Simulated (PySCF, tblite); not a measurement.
# C₆H₆BClO₂: Lewis adducts, NMR shifts, part 3 of 4

tblite 0.8.0 and PySCF 2.14.0. Atoms count from 0.

### 18 Geometry optimisation with GFN2-xTB

This step treats C₆H₈BClO₃, `O.OB(O)c1cccc(Cl)c1`.

Job settings and geometry (Å):

```
{"job": {"kind": "relax", "xc": "GFN2-xTB", "basis": "xTB"}, "charge": 0, "multiplicity": 1}
O      2.533300     1.317500     0.324100
B      1.906800     0.104700     0.251100
O      2.606600    -1.095100     0.404100
C      0.366300     0.061200     0.032600
C     -0.383400     1.223600    -0.041600
C     -1.769200     1.180700    -0.259600
C     -2.414100    -0.037700    -0.360800
C     -1.659800    -1.209000    -0.240200
Cl    -2.476500    -2.758800    -0.373400
C     -0.304400    -1.187500    -0.038900
H      3.460600     1.326900     0.460200
H      3.530600    -1.040200     0.529800
H      0.119600     2.192400     0.038300
H     -2.326700     2.105500    -0.340100
H     -3.500900    -0.077200    -0.506600
H      0.260600    -2.115500     0.055900
O      2.074700     0.183400    -1.288100
H      1.387100     0.038200    -1.959500
H      2.870500     0.371200    -1.783500
```

The log of the run:

```text
step      E/eV     max force
  0    -949.36419    6.876
  1    -950.14863    3.541
  2    -950.59333    1.818
  3    -950.77078    1.162
  4    -950.86091    0.941
  5    -950.98465    1.098
  6    -951.06579    0.994
  7    -951.19999    1.415
  8    -951.32724    1.286
  9    -951.40894    0.808
 10    -951.45565    0.427
 11    -951.47936    0.481
 12    -951.50706    0.413
 13    -951.52940    0.326
 14    -951.54750    0.314
 15    -951.56085    0.346
 16    -951.57402    0.414
 17    -951.58652    0.381
 18    -951.59481    0.235
 19    -951.59966    0.183
 20    -951.60266    0.168
 21    -951.60557    0.109
 22    -951.60856    0.135
 23    -951.61106    0.134
 24    -951.61419    0.118
 25    -951.61664    0.104
 26    -951.61852    0.098
 27    -951.62020    0.103
 28    -951.62247    0.121
 29    -951.62555    0.136
 30    -951.62886    0.173
 31    -951.63164    0.116
 32    -951.63378    0.157
 33    -951.63578    0.136
 34    -951.63819    0.128
 35    -951.64165    0.161
 36    -951.64686    0.138
 37    -951.65014    0.198
 38    -951.65507    0.200
 39    -951.65765    0.143
 40    -951.66025    0.098
 41    -951.66190    0.096
 42    -951.66551    0.144
 43    -951.66714    0.147
 44    -951.66930    0.138
 45    -951.67101    0.091
 46    -951.67281    0.155
 47    -951.67427    0.131
 48    -951.67519    0.131
 49    -951.67602    0.083
 50    -951.67678    0.081
 51    -951.67772    0.078
 52    -951.67881    0.088
 53    -951.68001    0.102
 54    -951.68138    0.115
 55    -951.68266    0.214
 56    -951.68375    0.135
 57    -951.68506    0.147
 58    -951.68672    0.159
 59    -951.68840    0.152
 60    -951.69038    0.243
 61    -951.69243    0.130
 62    -951.69271    0.346
 63    -951.69469    0.066
 64    -951.69563    0.052
 65    -951.69715    0.118
 66    -951.69765    0.144
 67    -951.69848    0.104
 68    -951.69934    0.119
 69    -951.70017    0.075
 70    -951.70102    0.124
 71    -951.70234    0.180
 72    -951.70349    0.103
 73    -951.70457    0.180
 74    -951.70628    0.077
 75    -951.70800    0.104
 76    -951.70942    0.109
 77    -951.70992    0.110
 78    -951.71077    0.053
 79    -951.71134    0.044
 80    -951.71214    0.059
 81    -951.71275    0.041
 82    -951.71301    0.054
 83    -951.71315    0.030
 84    -951.71333    0.031
 85    -951.71356    0.036
 86    -951.71381    0.035
 87    -951.71402    0.031
 88    -951.71422    0.026
 89    -951.71440    0.020
 90    -951.71453    0.031
 91    -951.71462    0.029
 92    -951.71471    0.024
 93    -951.71481    0.023
 94    -951.71489    0.017
 95    -951.71494    0.024
 96    -951.71497    0.015
 97    -951.71500    0.017
 98    -951.71505    0.015
 99    -951.71509    0.016
100    -951.71514    0.017
101    -951.71518    0.019
102    -951.71521    0.015
103    -951.71523    0.017
104    -951.71524    0.015
105    -951.71526    0.015
106    -951.71528    0.011
107    -951.71531    0.009
```

Hardware: 1 thread of Arm Neoverse V1, shared host.

Along the way: (not every step is listed)

| step | energy from step 0 (eV) | largest force (eV/Å) |
| --- | --- | --- |
| 0 | 0.0000 | 6.8762 |
| 1 | -0.7844 | 3.5408 |
| 2 | -1.2291 | 1.8178 |
| 3 | -1.4066 | 1.1619 |
| 4 | -1.4967 | 0.9411 |
| 5 | -1.6205 | 1.0980 |
| 6 | -1.7016 | 0.9942 |
| 7 | -1.8358 | 1.4151 |
| 8 | -1.9630 | 1.2861 |
| 17 | -2.2223 | 0.3814 |
| 26 | -2.2543 | 0.0983 |
| 35 | -2.2775 | 0.1606 |
| 44 | -2.3051 | 0.1377 |
| 53 | -2.3158 | 0.1024 |
| 62 | -2.3285 | 0.3462 |
| 71 | -2.3382 | 0.1800 |
| 80 | -2.3479 | 0.0585 |
| 89 | -2.3502 | 0.0203 |
| 98 | -2.3509 | 0.0153 |
| 102 | -2.3510 | 0.0152 |
| 103 | -2.3510 | 0.0169 |
| 104 | -2.3510 | 0.0152 |
| 105 | -2.3511 | 0.0147 |
| 106 | -2.3511 | 0.0112 |
| 107 | -2.3511 | 0.0086 |

Close pairs (by a distance rule), those that changed most:

| bond | before (Å) | after (Å) | change (Å) |
| --- | --- | --- | --- |
| B1–O16 | 1.550 | 3.009 | +1.458 |
| B1–O2 | 1.397 | 1.349 | -0.048 |
| C7–Cl8 | 1.757 | 1.732 | -0.025 |
| C3–C9 | 1.419 | 1.394 | -0.025 |
| B1–C3 | 1.557 | 1.581 | +0.025 |
| O2–H11 | 0.934 | 0.958 | +0.024 |
| O0–H10 | 0.937 | 0.958 | +0.021 |
| C4–C5 | 1.403 | 1.383 | -0.020 |

The end geometry stands in the next job.

### 19 Infrared spectrum with GFN2-xTB

Job settings and geometry (Å):

```
{"job": {"kind": "ir", "xc": "GFN2-xTB", "basis": "xTB"}, "charge": 0, "multiplicity": 1}
O      2.531104     1.265477     0.364818
B      1.889462     0.071461     0.478436
O      2.500813    -1.089020     0.794757
C      0.334435     0.046039     0.193693
C     -0.391228     1.226498     0.032848
C     -1.748168     1.199607    -0.233184
C     -2.414043    -0.008301    -0.352920
C     -1.699116    -1.184937    -0.195768
Cl    -2.518804    -2.702676    -0.347063
C     -0.343622    -1.166762     0.077252
H      3.475052     1.269585     0.529225
H      3.450485    -1.074439     0.917302
H      0.126416     2.169109     0.122161
H     -2.296693     2.122416    -0.350608
H     -3.471627    -0.039569    -0.564154
H      0.201345    -2.088683     0.201975
O      2.538159     0.139362    -2.458734
H      1.781104    -0.448502    -2.428196
H      2.336563     0.877802    -1.878228
```

The log of the run:

```text
mode    cm-1     km/mol
  1     -29.6      5.00
  2      15.2      1.82
  3      28.1      0.27
  4     101.6     25.76
  5     110.0      0.66
  6     118.1     14.01
  7     137.9     38.36
  8     180.0      0.59
  9     204.1     98.79
 10     250.6    246.14
 11     255.1     66.76
 12     311.7     11.51
 13     364.5      6.83
 14     378.3      3.76
 15     420.6      1.21
 16     441.4      1.76
 17     514.9     34.41
 18     528.4      4.69
 19     578.4     47.52
 20     612.8    280.55
 21     648.3      7.67
 22     665.8     11.93
 23     774.7     10.03
 24     790.8     20.35
 25     893.3      0.68
 26     903.5      0.10
 27     920.8    253.95
 28     929.9      0.14
 29     953.4     52.78
 30     976.8     31.87
 31    1103.3      3.26
 32    1115.3     10.27
 33    1126.3      0.50
 34    1183.5      0.55
 35    1245.7    122.62
 36    1255.9    306.28
 37    1286.4    277.51
 38    1310.9      2.36
 39    1403.3     40.43
 40    1447.4     15.16
 41    1544.6    184.50
 42    1559.8     16.28
 43    1587.0      2.57
 44    3081.7     18.80
 45    3098.7     25.13
 46    3102.7     15.50
 47    3111.0      6.88
 48    3604.7      3.34
 49    3610.3      9.73
 50    3618.7     33.16
 51    3652.6     11.07
ZPE 347.445  H(298)-E 385.885  G(298)-E 242.341 kJ/mol  S 481.45 J/(mol K)
```

Hardware: 1 thread of Arm Neoverse V1, shared host.

Which atoms move in the most intense modes:

| cm⁻¹ | km/mol | atoms |
| --- | --- | --- |
| 204 | 98.8 | H18 45 %, H17 43 % |
| 251 | 246.1 | H18 68 % |
| 613 | 280.6 | B1 35 %, H10 19 %, H11 16 % |
| 921 | 253.9 | H11 54 %, H10 35 % |
| 1246 | 122.6 | H15 33 %, B1 16 %, H14 11 % |
| 1256 | 306.3 | B1 51 %, O0 10 % |
| 1286 | 277.5 | B1 54 %, O2 10 % |
| 1545 | 184.5 | H18 47 %, H17 45 % |

### 20 Geometry optimisation at PBE0-D3(BJ)/ma-def2-SVP

This step treats C6H8BClO3, `O.OB(O)c1cccc(Cl)c1`.

Settings changed since step 19:

```diff
@@ -1,2 +1,2 @@
-{"job": {"kind": "ir", "xc": "GFN2-xTB", "basis": "xTB"}, "charge": 0, "multiplicity": 1}
+{"job": {"xc": "PBE0", "basis": "ma-def2-SVP", "d3": "d3bj", "grid": 1, "kind": "geom"}, "charge": 0, "multiplicity": 1}
 O      2.531104     1.265477     0.364818
```

The log of the run:

```text
step   0  E = -943.14655318  max force = 0.010922
step   1  E = -943.14858080  max force = 0.001705
step   2  E = -943.14869030  max force = 0.000827
step   3  E = -943.14879385  max force = 0.001632
step   4  E = -943.14887379  max force = 0.001550
step   5  E = -943.14900696  max force = 0.001804
step   6  E = -943.14898484  max force = 0.002935
step   7  E = -943.14933211  max force = 0.000885
step   8  E = -943.14944611  max force = 0.000590
step   9  E = -943.14951847  max force = 0.000641
step  10  E = -943.14945376  max force = 0.000446
step  11  E = -943.14953295  max force = 0.000401
optimisation converged
```

Wall time 7 min (1 thread of Arm Neoverse V1, shared host); peak memory 1.3 GiB.

Relaxation path: (the energy doesn't fall at every step)

| step | energy from step 0 (eV) | largest force component (eV/Å) |
| --- | --- | --- |
| 0 | 0.0000 | 0.5616 |
| 1 | -0.0552 | 0.0877 |
| 2 | -0.0582 | 0.0425 |
| 3 | -0.0610 | 0.0839 |
| 4 | -0.0631 | 0.0797 |
| 5 | -0.0668 | 0.0928 |
| 6 | -0.0662 | 0.1509 |
| 7 | -0.0756 | 0.0455 |
| 8 | -0.0787 | 0.0303 |
| 9 | -0.0807 | 0.0330 |
| 10 | -0.0789 | 0.0229 |
| 11 | -0.0811 | 0.0206 |

Distances of close pairs at the start and the end, largest changes first:

| bond | before (Å) | after (Å) | change (Å) |
| --- | --- | --- | --- |
| B1–C3 | 1.581 | 1.564 | -0.017 |
| O0–B1 | 1.360 | 1.375 | +0.015 |
| C9–H15 | 1.078 | 1.092 | +0.013 |
| C4–H12 | 1.079 | 1.092 | +0.013 |
| C6–H14 | 1.079 | 1.091 | +0.013 |
| C5–H13 | 1.080 | 1.092 | +0.012 |
| B1–O2 | 1.349 | 1.361 | +0.012 |
| C4–C5 | 1.383 | 1.393 | +0.010 |

The end geometry stands in the next job.

| at the end point | value |
| --- | --- |
| point group (found at 0.08 Å tolerance) | C1 |
| rotational constants (GHz, main isotopes) | 1.371, 0.506, 0.413 |
| dipole moment (D) | 3.17 |

### 21 Single point (C6H8BClO3): wB97X-D3(BJ)/ma-def2-SVP

Geometry: PBE0-D3(BJ)/ma-def2-SVP.

Job settings and geometry (Å):

```
{"job": {"kind": "sp", "xc": "wB97X", "basis": "ma-def2-SVP", "d3": "d3bj", "grid": 2}, "charge": 0, "multiplicity": 1}
O      2.669563     1.021142    -0.163051
B      2.096019    -0.193738     0.129923
O      2.808328    -1.328717     0.368833
C      0.534187    -0.270466     0.164698
C     -0.253525     0.890284     0.118657
C     -1.644313     0.808247     0.124949
C     -2.275223    -0.433651     0.179594
C     -1.494182    -1.587393     0.235564
Cl    -2.274670    -3.139928     0.310786
C     -0.104574    -1.517651     0.232106
H      3.630482     1.055578    -0.163219
H      3.764880    -1.269034     0.305197
H      0.228845     1.869786     0.081451
H     -2.248568     1.717571     0.087549
H     -3.363857    -0.512088     0.181197
H      0.486458    -2.434393     0.276656
O      1.453753     1.970450    -2.684204
H      0.661620     1.424618    -2.697464
H      1.863155     1.766775    -1.832337
```

The log of the run:

```text
coarse grid: 17448 points
cycle   1  E = -943.6810033153  dE =  2.040e+00  |g| = 9.550e-01  |ddm| = 1.216e+01
cycle   2  E = -943.7236357345  dE = -4.263e-02  |g| = 9.222e-01  |ddm| = 7.063e+00
cycle   3  E = -943.8773784230  dE = -1.537e-01  |g| = 6.146e-02  |ddm| = 3.582e+00
cycle   4  E = -943.8784926717  dE = -1.114e-03  |g| = 2.259e-02  |ddm| = 4.370e-01
cycle   5  E = -943.8786169711  dE = -1.243e-04  |g| = 1.160e-02  |ddm| = 1.481e-01
cycle   6  E = -943.8786503926  dE = -3.342e-05  |g| = 1.987e-03  |ddm| = 4.097e-02
cycle   7  E = -943.8786520324  dE = -1.640e-06  |g| = 6.463e-04  |ddm| = 2.820e-02
final grid: 166808 points
cycle   8  E = -944.0083158582  dE = -3.780e-05  |g| = 5.534e-03  |ddm| = 1.825e-01
cycle   9  E = -944.0083170667  dE = -1.208e-06  |g| = 5.340e-03  |ddm| = 2.926e-02
cycle  10  E = -944.0083220498  dE = -4.983e-06  |g| = 3.396e-04  |ddm| = 1.375e-02
cycle  11  E = -944.0083220847  dE = -3.492e-08  |g| = 1.420e-04  |ddm| = 2.843e-03
cycle  12  E = -944.0083220912  dE = -6.538e-09  |g| = 5.256e-05  |ddm| = 1.306e-03
converged SCF energy = -944.0083220912
```

Run time: 27 s. Hardware: 1 thread of Arm Neoverse V1, shared host; peak memory 1.1 GiB.

### 22 Single point (H2O): wB97X-D3(BJ)/ma-def2-SVP

Geometry: PBE0-D3(BJ)/ma-def2-SVP.

Job settings and geometry (Å):

```
{"job": {"kind": "sp", "xc": "wB97X", "basis": "ma-def2-SVP", "d3": "d3bj", "grid": 2}, "charge": 0, "multiplicity": 1}
O      0.010055     0.389321    -0.005043
H     -0.750400    -0.193268     0.078951
H      0.763227    -0.201133    -0.098966
```

The log of the run:

```text
coarse grid: 2328 points
cycle   1  E = -76.3161201716  dE = -8.893e-02  |g| = 5.275e-01  |ddm| = 1.341e+00
cycle   2  E = -76.3219033707  dE = -5.783e-03  |g| = 5.253e-01  |ddm| = 6.175e-01
cycle   3  E = -76.3703214034  dE = -4.842e-02  |g| = 2.756e-02  |ddm| = 2.859e-01
cycle   4  E = -76.3704679447  dE = -1.465e-04  |g| = 4.576e-03  |ddm| = 2.563e-02
cycle   5  E = -76.3704756182  dE = -7.674e-06  |g| = 6.877e-04  |ddm| = 1.270e-02
final grid: 21952 points
cycle   6  E = -76.3887405827  dE = -6.916e-06  |g| = 3.123e-03  |ddm| = 8.189e-03
cycle   7  E = -76.3887406140  dE = -3.124e-08  |g| = 3.266e-03  |ddm| = 3.616e-03
cycle   8  E = -76.3887424523  dE = -1.838e-06  |g| = 9.251e-05  |ddm| = 1.705e-03
cycle   9  E = -76.3887424576  dE = -5.274e-09  |g| = 1.513e-05  |ddm| = 2.405e-04
converged SCF energy = -76.3887424576
```


### 23 Lewis adducts: wB97X-D3(BJ)/ma-def2-SVP

This step combines the energies above: geometries from PBE0-D3(BJ)/ma-def2-SVP, zero-point and thermal terms from GFN2-xTB.

Job settings and geometry (Å):

```
{"job": {"kind": "la", "atoms": [1], "partners": ["H-", "F-", "H2O"], "geom": {"xc": "PBE0", "basis": "ma-def2-SVP", "d3": "d3bj", "grid": 1}, "level": {"xc": "wB97X", "basis": "ma-def2-SVP", "d3": "d3bj"}}, "charge": 0, "multiplicity": 1}
O      2.517099     1.323581     0.329368
B      1.917568     0.096053     0.274091
O      2.589114    -1.087487     0.400871
C      0.368819     0.046602     0.053201
C     -0.380190     1.227466    -0.052915
C     -1.758168     1.182423    -0.250832
C     -2.414519    -0.043509    -0.349806
C     -1.671286    -1.217985    -0.245219
Cl    -2.485530    -2.752011    -0.372198
C     -0.295085    -1.184809    -0.044247
H      3.467480     1.330836     0.467087
H      3.539100    -1.033449     0.529883
H      0.130736     2.190102     0.021742
H     -2.334087     2.107397    -0.331266
H     -3.493434    -0.094139    -0.507139
H      0.266992    -2.117394     0.034886
```

Output (the driver's rows laid out field by field):

```text
Lewis adducts, wB97X-D3(BJ)/ma-def2-SVP // PBE0-D3(BJ)/ma-def2-SVP

row 1
  formula                 C6H7BClO2
  charge                  -1
  multiplicity            1
  smiles                  O[BH-](O)c1cccc(Cl)c1
  kept                    yes
  pieces                  1
  point_group             C1
  partner                 H-
  start_atom              1
  bound_to                1 B 1.271
  nearest                 1 B 1.271
  parent_bonds_kept       yes
  electronic              208.26
  enthalpy                197.8
  free_energy             172.59
  partner_charge          -0.151

row 2
  formula                 C6H6BClFO2
  charge                  -1
  multiplicity            1
  smiles                  O[B-](O)(F)c1cccc(Cl)c1
  kept                    yes
  pieces                  1
  point_group             C1
  partner                 F-
  start_atom              1
  bound_to                1 B 1.464
  nearest                 1 B 1.464
  parent_bonds_kept       yes
  electronic              247.72
  enthalpy                249.82
  free_energy             219.65
  partner_charge          -0.495

row 3
  formula                 C6H8BClO3
  charge                  0
  multiplicity            1
  smiles                  O.OB(O)c1cccc(Cl)c1
  kept                    no
  pieces                  2
  point_group             C1
  partner                 H2O
  start_atom              1
  nearest                 0 O 2.956
  parent_bonds_kept       yes
  electronic              23.21
  enthalpy                17.54
  free_energy             -13.85
  partner_charge          -0.036
```

Run time: 31 min. Hardware: 1 thread of Arm Neoverse V1, shared host.

Some single points behind these values are not shown above.

Energy given off on binding (kJ/mol, gas phase, 298 K for the thermal columns):

| partner | nearest atom | electronic | enthalpy | free energy |
| --- | --- | --- | --- | --- |
| H- | B1, 1.27 Å | 208.3 | 197.8 | 172.6 |
| F- | B1, 1.46 Å | 247.7 | 249.8 | 219.7 |
| H2O | O0, 2.96 Å | 23.2 | 17.5 | -13.8 |

### 24 NMR shifts: GIAO PBE0/pcSseg-1

Settings changed since step 23:

```diff
@@ -1,2 +1,2 @@
-{"job": {"kind": "la", "atoms": [1], "partners": ["H-", "F-", "H2O"], "geom": {"xc": "PBE0", "basis": "ma-def2-SVP", "d3": "d3bj", "grid": 1}, "level": {"xc": "wB97X", "basis": "ma-def2-SVP", "d3": "d3bj"}}, "charge": 0, "multiplicity": 1}
+{"job": {"kind": "nmr", "xc": "PBE0", "basis": "pcSseg-1", "pop": false}, "charge": 0, "multiplicity": 1}
 O      2.517099     1.323581     0.329368
```

With the program's defaults for keys left out, this is: GIAO PBE0/pcSseg-1 NMR shielding, non-relativistic, gas phase.

The log of the run:

```text
coarse grid: 15120 points
cycle   1  E = -866.9633591869  dE =  1.716e+00  |g| = 8.846e-01  |ddm| = 4.038e+00
cycle   2  E = -866.8454401707  dE =  1.179e-01  |g| = 1.203e+00  |ddm| = 1.446e+00
cycle   3  E = -867.1084752194  dE = -2.630e-01  |g| = 1.043e-01  |ddm| = 8.963e-01
cycle   4  E = -867.1104113407  dE = -1.936e-03  |g| = 6.302e-02  |ddm| = 1.787e-01
cycle   5  E = -867.1114203856  dE = -1.009e-03  |g| = 1.672e-02  |ddm| = 7.901e-02
cycle   6  E = -867.1114838018  dE = -6.342e-05  |g| = 3.269e-03  |ddm| = 1.811e-02
cycle   7  E = -867.1114862141  dE = -2.412e-06  |g| = 1.211e-03  |ddm| = 4.594e-03
final grid: 144856 points
cycle   8  E = -867.1869823744  dE = -4.587e-05  |g| = 9.357e-03  |ddm| = 4.340e-02
cycle   9  E = -867.1869693900  dE =  1.298e-05  |g| = 1.222e-02  |ddm| = 2.104e-02
cycle  10  E = -867.1870024644  dE = -3.307e-05  |g| = 9.864e-04  |ddm| = 1.172e-02
cycle  11  E = -867.1870026172  dE = -1.529e-07  |g| = 2.671e-04  |ddm| = 9.851e-04
cycle  12  E = -867.1870026304  dE = -1.320e-08  |g| = 9.197e-05  |ddm| = 2.851e-04
cycle  13  E = -867.1870026320  dE = -1.596e-09  |g| = 3.274e-05  |ddm| = 1.104e-04
cycle  14  E = -867.1870026322  dE = -2.237e-10  |g| = 1.067e-05  |ddm| = 3.500e-05
converged SCF energy = -867.1870026322

GIAO shielding tensors (ppm)
atom      isotropic    diamagn.    paramagn.     s11        s22        s33       span
  0 O      220.946     385.567    -164.621    133.969    261.243    267.625    133.657
  1 B       74.755     196.090    -121.334     63.286     71.591     89.389     26.102
  2 O      221.309     385.688    -164.379    134.797    261.007    268.122    133.325
  3 C       47.278     254.686    -207.408    -46.291      4.279    183.845    230.136
  4 C       45.369     252.291    -206.923    -69.182     27.640    177.648    246.830
  5 C       50.514     254.596    -204.082    -58.300     39.377    170.465    228.765
  6 C       46.825     250.087    -203.262    -52.760     38.005    155.230    207.989
  7 C       39.377     255.396    -216.019    -59.569     57.458    120.242    179.812
  8 Cl     709.546    1145.109    -435.563    545.318    568.972   1014.348    469.030
  9 C       42.736     249.702    -206.965    -60.632     32.916    155.925    216.558
 10 H       28.166      29.718      -1.552     22.143     24.038     38.319     16.176
 11 H       28.160      29.730      -1.571     22.104     24.030     38.346     16.242
 12 H       23.256      31.652      -8.396     18.941     22.479     28.349      9.408
 13 H       23.850      29.531      -5.682     20.223     24.633     26.693      6.470
 14 H       23.775      29.578      -5.803     19.577     23.246     28.502      8.925
 15 H       23.149      31.073      -7.924     17.840     21.141     30.467     12.627
```

It took 33 s on 1 thread of Arm Neoverse V1, shared host; peak memory 1.2 GiB.

No reference compound was run at this level, so shieldings alone are listed. Atoms listed in one row are averaged.

| atoms | environment | σ (ppm) |
| --- | --- | --- |
| C7 | aromatic carbon bearing chlorine | 39.4 |
| C9 | aromatic CH | 42.7 |
| C4 | aromatic CH | 45.4 |
| C6 | aromatic CH | 46.8 |
| C3 | substituted aromatic carbon | 47.3 |
| C5 | aromatic CH | 50.5 |
| H15 | hydrogen on an aromatic CH | 23.15 |
| H12 | hydrogen on an aromatic CH | 23.26 |
| H14 | hydrogen on an aromatic CH | 23.78 |
| H13 | hydrogen on an aromatic CH | 23.85 |
| H10, H11 | hydrogen on an oxygen bonded to B | 28.16 |
| O0, O2 | oxygen bonded to B, H | 221.1 |
| B1 | boron bonded to C, 2 O | 74.8 |
| Cl8 | chlorine bonded to C | 710 |

Ring of atoms C3, C4, C5, C6, C7, C9: NICS(0) -8.5, NICS(1) -10.9, NICS(1)zz -26.8 ppm (means of both faces).

[end of part 3 of 4]
